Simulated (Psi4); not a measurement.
# C2F4O (trifluoroacetyl fluoride): PBE/cc-pVDZ

Aim: the vertical ionisation energy of C2F4O (trifluoroacetyl fluoride) at PBE/cc-pVDZ, from 2 runs. 

The calculation is run with Psi4 1.11.

## Step 1: The molecule

C2F4O: 7 atoms, total charge 0, spin state singlet. As SMILES, `O=C(F)C(F)(F)F`. The coordinates come from a PBE0-D4/def2-TZVP relaxation.

Bond lengths: O1–C2 1.172 Å, C2–F3 1.326 Å, C2–C4 1.542 Å, C4–F5 1.330 Å, C4–F6 1.330 Å, C4–F7 1.318 Å. Angles: O1–C2–F3 124.0°, O1–C2–C4 126.4°, F3–C2–C4 109.5°, C2–C4–F5 109.8°, C2–C4–F6 109.8°, C2–C4–F7 110.2°, F5–C4–F6 108.7°, F5–C4–F7 109.1°, F6–C4–F7 109.1°.

## Step 2: The energy at PBE/cc-pVDZ

job.inp

```
memory 2.2 GB

molecule mol {
  0 1
  O      1.061180    -1.396170     0.701140
  C      0.088980    -0.798110     0.435150
  F     -1.136840    -1.201010     0.739860
  C      0.018150     0.551850    -0.306440
  F     -0.697880     0.418270    -1.418740
  F     -0.564330     1.461580     0.468830
  F      1.230750     0.963590    -0.619810
  symmetry c1
  no_reorient
  no_com
}

set basis cc-pVDZ
set puream true
set e_convergence 1e-09
set d_convergence 1e-08
set scf_type pk
set dft_radial_points 99
set dft_spherical_points 590

result, w = energy("pbe", return_wfn=True)
oeprop(w, "WIBERG_LOWDIN_INDICES", "MULLIKEN_CHARGES", "QUADRUPOLE")
```

Command:

```console
$ psi4 -n 1 job.inp job.out
```

job.out:

```text
[...]
  Running in c1 symmetry.
[...]
  Nuclear repulsion =  336.982269552340540
[...]
  Multiplicity = 1
[...]
  Nalpha       = 28
  Nbeta        = 28
[...]
    Number of basis functions: 98
[...]
   @RKS iter   1:  -550.14408847970094    4.48834e-02   6.81869e-03 ADIIS/DIIS
[...]
   @RKS iter  13:  -550.30192465866105   -1.13687e-13   1.59527e-09 DIIS
[...]
  @RKS Final Energy:  -550.30192465866105
   => Energetics <=
    Nuclear Repulsion Energy =            336.9822695523405400
    One-Electron Energy =               -1432.3277780096505012
    Two-Electron Energy =                 605.8411239129050045
    DFT Exchange-Correlation Energy =     -60.7975401142561438
    Empirical Dispersion Energy =           0.0000000000000000
    VV10 Nonlocal Energy =                  0.0000000000000000
    Total Energy =                       -550.3019246586610507
[...]
 Multipole Moments:
 ------------------------------------------------------------------------------------
     Multipole            Electronic (a.u.)      Nuclear  (a.u.)        Total (a.u.)
 ------------------------------------------------------------------------------------
 L = 1.  Multiply by 2.5417464519 to convert [e a0] to [Debye]
 Dipole X            :          2.3943321           -2.6125086           -0.2181765
 Dipole Y            :         -3.8721002            4.0344708            0.1623706
 Dipole Z            :          1.9791945           -2.0548126           -0.0756181
 Magnitude           :                                                    0.2822823
 L = 2.  Multiply by 1.3450342976 to convert [e a0^2] to [Debye ang]
 Quadrupole XX       :       -175.9945155          148.4570407          -27.5374748
 Quadrupole XY       :         -1.5653850            2.4729984            0.9076134
[...]
  Mulliken Charges: (a.u.)
   Center  Symbol    Alpha    Beta     Spin     Total
       1     O     4.04896  4.04896  0.00000 -0.09791
       2     C     2.93584  2.93584  0.00000  0.12832
       3     F     4.54477  4.54477  0.00000 -0.08955
       4     C     2.81431  2.81431  0.00000  0.37138
       5     F     4.55481  4.55481  0.00000 -0.10961
       6     F     4.55485  4.55485  0.00000 -0.10970
       7     F     4.54646  4.54646  0.00000 -0.09292
   Total alpha = 28.00000, Total beta = 28.00000, Total charge =  0.00000
  Wiberg Bond Indices using Orthogonal Lowdin Orbitals:
[...]
```

It took 14 s on 1 thread of Intel Xeon 6975P-C (Granite Rapids), shared host; peak memory 1.3 GiB.

## Step 3: The doublet cation, same level

run.py

```python
import psi4

psi4.set_memory('2200 MB')
psi4.set_num_threads(1)
psi4.set_output_file('psi4.out', False)

molecule = psi4.geometry("""
1 2
O
C 1 1.172007
F 2 1.325825 1 124.03639
C 2 1.54187 1 126.444 3 179.97826
F 4 1.329569 2 109.82491 1 120.48043
F 4 1.329637 5 108.69957 2 -120.14246
F 4 1.318381 5 109.13886 6 -118.93529
symmetry c1
no_reorient
no_com
""")

options = {'basis': 'cc-pVDZ', 'reference': 'uks', 'puream': True, 'e_convergence': 1e-09, 'd_convergence': 1e-08, 'scf_type': 'pk', 'dft_radial_points': 99, 'dft_spherical_points': 590, 'maxiter': 100}
psi4.set_options(options)

e_tot, wfn = psi4.energy('pbe', molecule=molecule, return_wfn=True)
psi4.oeprop(wfn, 'MAYER_INDICES', 'WIBERG_LOWDIN_INDICES', 'QUADRUPOLE', title='PBE')
print('E =', round(e_tot, 9))
```

Command:

```console
$ python run.py
```

psi4.out:

```text
[...]
  Running in c1 symmetry.
[...]
  Nuclear repulsion =  336.982293346171559
[...]
  Multiplicity = 2
[...]
  Nalpha       = 28
  Nbeta        = 27
[...]
    Number of basis functions: 98
[...]
   @UKS iter   1:  -549.76559466121330    4.23377e-01   5.21356e-03 DIIS/ADIIS
[...]
   @UKS iter  15:  -549.86532738185383   -2.96723e-11   9.13889e-09 DIIS
[...]
   @S^2 Observed:                7.524721373E-01
[...]
    Orbital Energies [Eh]
    ---------------------
    Alpha Occupied:
       1A    -24.635180     2A    -24.598891     3A    -24.598859
       4A    -24.577384     5A    -19.194163     6A    -10.438102
       7A    -10.403009     8A     -1.507343     9A     -1.479244
      10A     -1.415643    11A     -1.407579    12A     -1.374526
      13A     -0.997069    14A     -0.873021    15A     -0.846581
      16A     -0.818968    17A     -0.809159    18A     -0.778901
      19A     -0.765366    20A     -0.708702    21A     -0.677124
      22A     -0.673344    23A     -0.666585    24A     -0.665788
      25A     -0.641846    26A     -0.629334    27A     -0.615377
      28A     -0.610021
    Alpha Virtual:
[...]
  @UKS Final Energy:  -549.86532738185383
   => Energetics <=
    Nuclear Repulsion Energy =            336.9822933461715593
    One-Electron Energy =               -1416.6706681474470315
    Two-Electron Energy =                 590.1320877270550227
    DFT Exchange-Correlation Energy =     -60.3090403076333033
    Empirical Dispersion Energy =           0.0000000000000000
    VV10 Nonlocal Energy =                  0.0000000000000000
    Total Energy =                       -549.8653273818538310
[...]
 Multipole Moments:
 ------------------------------------------------------------------------------------
     Multipole            Electronic (a.u.)      Nuclear  (a.u.)        Total (a.u.)
 ------------------------------------------------------------------------------------
 L = 1.  Multiply by 2.5417464519 to convert [e a0] to [Debye]
 Dipole X            :          0.0002336           -0.0005782           -0.0003446
 Dipole Y            :          0.1365934           -0.7227778           -0.5861844
 Dipole Z            :          1.1261294           -1.6645755           -0.5384461
 Magnitude           :                                                    0.7959500
 L = 2.  Multiply by 1.3450342976 to convert [e a0^2] to [Debye ang]
 Quadrupole XX       :        -98.0427186           75.0338970          -23.0088216
 Quadrupole XY       :         -0.0343454            0.0363088            0.0019634
[...]
```

Standard output:

```text
E = -549.865327382
```

Run time: 20 s. Hardware: 1 thread of Intel Xeon 6975P-C (Granite Rapids), shared host; peak memory 1.3 GiB.

## Step 4: What came out

At PBE/cc-pVDZ:

```
                                          quantity          value
                       singlet C2F4O: total energy  -550.30192 Eh
                      singlet C2F4O: dipole moment         0.72 D
                        singlet C2F4O: HOMO energy       -7.77 eV
                        singlet C2F4O: LUMO energy       -2.43 eV
                      singlet C2F4O: HOMO–LUMO gap        5.34 eV
                      doublet cation: total energy  -549.86533 Eh
doublet cation: HOMO energy (highest over α and β)      -16.53 eV
 doublet cation: LUMO energy (lowest over α and β)      -15.82 eV
                              doublet cation: ⟨S²⟩          0.752
vertical ionisation energy (to the doublet cation)      11.880 eV
```

In words: Removing an electron at fixed nuclei costs 11.88 eV (274 kcal/mol). The negative HOMO energy of the first species, 7.77 eV, lies 4.11 eV below that difference.
